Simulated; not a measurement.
# Si4Ru: what a guessed cell relaxes into, part 4 of 4

Aim: relax a trial structure of Si4Ru and see where it ends.

DFT PBE, scalar-relativistic, plane waves, PAW.

## 8. Outcome

The summary covers parts 1 to 4. Changes of volume or cell count from the first structure of part 1.

```
                              quantity                                                                      value
symmetry at the end (tolerance 0.05 Å)                                                space group Im-3m (No. 229)
                     conventional cell  a = 5.508 Å, b = 5.508 Å, c = 5.508 Å, α = 90.00°, β = 90.00°, γ = 90.00°
                                volume                                                              16.71 Å³/atom
              energy over the elements                                                              +0.28 eV/atom
                       gap on the mesh                                                               none (metal)
```

What this shows: The symmetry goes from space group I-43m (No. 217) to space group Im-3m (No. 229), and the volume per atom shrinks by 12.4 % from the first guess. The formation energy is positive, so the separate elements lie lower. No finished test with a distortion of lower symmetry is shown, so the end may be a saddle point. Where forces pass 15 eV/Å atoms stand far too close, the PAW spheres overlap strongly and those numbers are rough. Other magnetic orders were not searched.

Cost: 5 of the runs behind this (inputs of 5 atoms) took 2 to 24 s of wall time each (median 6.5 s), on one thread of Intel Xeon Platinum 8259CL (Skylake/Cascade Lake). For example: PBE single point (2 runs), 2 to 5 s each; PBE cell relaxation (2 runs), 14 to 24 s each. Each time covers all that its run computed. The hosts were shared, and the program was a development build.
